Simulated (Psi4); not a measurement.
**AsH2 (SMILES [AsH2]): U-wB97X-V/cc-pVTZ**

What is the vertical ionisation energy of AsH2 at U-wB97X-V/cc-pVTZ? 

Program for the calculation: Psi4 1.11.

4 further runs of the same task are left out: 3 that didn't finish, 1 set aside as unsound or not needed.

## Step 1: The structure to begin with

AsH2: 3 atoms, total charge 0, spin state doublet. As SMILES, `[AsH2]`. The coordinates come from a PBE0-D4/def2-TZVP relaxation.

Bond lengths: As1–H2 1.526 Å, As1–H3 1.526 Å. Angles: H2–As1–H3 90.7°.

## Step 2: The energy at U-wB97X-V/cc-pVTZ

File ash2.inp:

```
memory 2.2 GB

molecule m {
  0 2
  As    -0.573310     0.327430    -0.274790
  H      0.680410     0.795730     0.459110
  H     -0.107090    -1.123160    -0.184320
  symmetry c1
  no_reorient
  no_com
}

set basis cc-pVTZ
set reference uks
set puream true
set e_convergence 1e-09
set d_convergence 1e-08
set scf_type pk
set dft_radial_points 99
set dft_spherical_points 590
set maxiter 100

e_tot, wfn = energy('wb97x-v', return_wfn=True)
print_variables()
```

The run is started by

```bash
psi4 -n 1 ash2.inp ash2.out
```

ash2.out, cut to the lines that bear on the results:

```text
[...]
  Running in c1 symmetry.
[...]
  Nuclear repulsion =   23.125517239658080
[...]
  Multiplicity = 2
[...]
  Nalpha       = 18
  Nbeta        = 17
[...]
    Number of basis functions: 71
[...]
   @UKS iter   1: -2235.99795735672797   -2.53707e+00   2.67795e-02 ADIIS/DIIS
[...]
   @UKS iter  11: -2236.86827448373651   -2.68301e-11   7.96955e-09 DIIS
[...]
   @S^2 Observed:                7.534719375E-01
[...]
    Orbital Energies [Eh]
    ---------------------
    Alpha Occupied:
       1A   -425.688255     2A    -53.884380     3A    -48.163823
       4A    -48.161913     5A    -48.160838     6A     -7.105653
       7A     -5.166214     8A     -5.162174     9A     -5.158365
      10A     -1.760381    11A     -1.759535    12A     -1.756510
      13A     -1.755440    14A     -1.753332    15A     -0.753913
      16A     -0.468871    17A     -0.402169    18A     -0.331799
    Alpha Virtual:
      19A      0.094143    20A      0.108014    21A      0.254573
      22A      0.256375    23A      0.287838    24A      0.295590
      25A      0.336240    26A      0.338556    27A      0.342941
[...]
  @UKS Final Energy: -2236.86827448373651
   => Energetics <=
    Nuclear Repulsion Energy =             23.1255172396580804
    One-Electron Energy =               -3161.2492418057581745
    Two-Electron Energy =                 966.3622085422086911
    DFT Exchange-Correlation Energy =     -65.2540473036923032
    Empirical Dispersion Energy =           0.0000000000000000
    VV10 Nonlocal Energy =                  0.1472888438476157
    Total Energy =                      -2236.8682744837360588
[...]
 Multipole Moments:
 ------------------------------------------------------------------------------------
     Multipole            Electronic (a.u.)      Nuclear  (a.u.)        Total (a.u.)
 ------------------------------------------------------------------------------------
 L = 1.  Multiply by 2.5417464519 to convert [e a0] to [Debye]
 Dipole X            :         34.7768421          -34.6687454            0.1080966
 Dipole Y            :        -19.8618273           19.8000968           -0.0617305
 Dipole Z            :         16.6687025          -16.6168909            0.0518115
 Magnitude           :                                                    0.1348331
[...]
```

Wall time 1.8 min (1 thread of Intel Xeon at 2.50GHz (Skylake/Cascade Lake), shared host); peak memory 1.4 GiB.

## Step 3: The singlet cation at the same level

File calc.inp:

```
memory 2200 MB

molecule geom {
  1 1
  As
  H 1 1.526345
  H 1 1.526354 2 90.69861
  symmetry c1
  no_reorient
  no_com
}

set basis cc-pVTZ
set reference rks
set puream true
set e_convergence 1e-09
set d_convergence 1e-08
set scf_type pk
set dft_radial_points 99
set dft_spherical_points 590

E = energy("wb97x-v")
print_variables()
```

The run is started by

```bash
psi4 -i calc.inp -o calc.out -n 1
```

calc.out, cut to the lines that bear on the results:

```text
[...]
  Running in c1 symmetry.
[...]
  Nuclear repulsion =   23.125516259395312
[...]
  Multiplicity = 1
[...]
  Nalpha       = 17
  Nbeta        = 17
[...]
    Number of basis functions: 71
[...]
   @RKS iter   1: -2235.86843175258400   -2.40754e+00   2.48529e-02 DIIS/ADIIS
[...]
   @RKS iter   9: -2236.52410246478348   -2.36469e-11   8.96541e-09 DIIS
[...]
    Orbital Energies [Eh]
    ---------------------
    Doubly Occupied:
       1A   -426.038573     2A    -54.232350     3A    -48.514090
       4A    -48.508487     5A    -48.507346     6A     -7.452259
       7A     -5.522167     8A     -5.503368     9A     -5.499345
      10A     -2.113496    11A     -2.109108    12A     -2.105924
      13A     -2.092819    14A     -2.091058    15A     -1.041924
      16A     -0.752376    17A     -0.686101
[...]
  @RKS Final Energy: -2236.52410246478348
   => Energetics <=
    Nuclear Repulsion Energy =             23.1255162593953116
    One-Electron Energy =               -3149.4481939886313739
    Two-Electron Energy =                 954.7878881784721443
    DFT Exchange-Correlation Energy =     -65.1341041413839861
    Empirical Dispersion Energy =           0.0000000000000000
    VV10 Nonlocal Energy =                  0.1447912273644478
    Total Energy =                      -2236.5241024647834820
[...]
 Multipole Moments:
 ------------------------------------------------------------------------------------
     Multipole            Electronic (a.u.)      Nuclear  (a.u.)        Total (a.u.)
 ------------------------------------------------------------------------------------
 L = 1.  Multiply by 2.5417464519 to convert [e a0] to [Debye]
 Dipole X            :          1.2534100           -1.5618510           -0.3084410
 Dipole Y            :          1.2382095           -1.5429132           -0.3047037
 Dipole Z            :          0.0000000            0.0000000            0.0000000
 Magnitude           :                                                    0.4335669
[...]
```

Run time: 1.8 min. Hardware: 1 thread of Intel Xeon at 2.50GHz (Skylake/Cascade Lake), shared host; peak memory 1.4 GiB.

## Step 4: Results

Level: U-wB97X-V/cc-pVTZ.

```
                                          quantity           value
                        doublet AsH2: total energy  -2236.86827 Eh
                       doublet AsH2: dipole moment          0.34 D
  doublet AsH2: HOMO energy (highest over α and β)        -9.03 eV
   doublet AsH2: LUMO energy (lowest over α and β)        -1.15 eV
                                doublet AsH2: ⟨S²⟩           0.753
                      singlet cation: total energy  -2236.52410 Eh
                       singlet cation: HOMO energy       -18.67 eV
                       singlet cation: LUMO energy        -9.69 eV
                     singlet cation: HOMO–LUMO gap         8.98 eV
vertical ionisation energy (to the singlet cation)        9.365 eV
```

What this shows: Removing an electron at fixed nuclei costs 9.37 eV (904 kJ/mol). Only the singlet of the ionised species was computed; a triplet could lie lower.
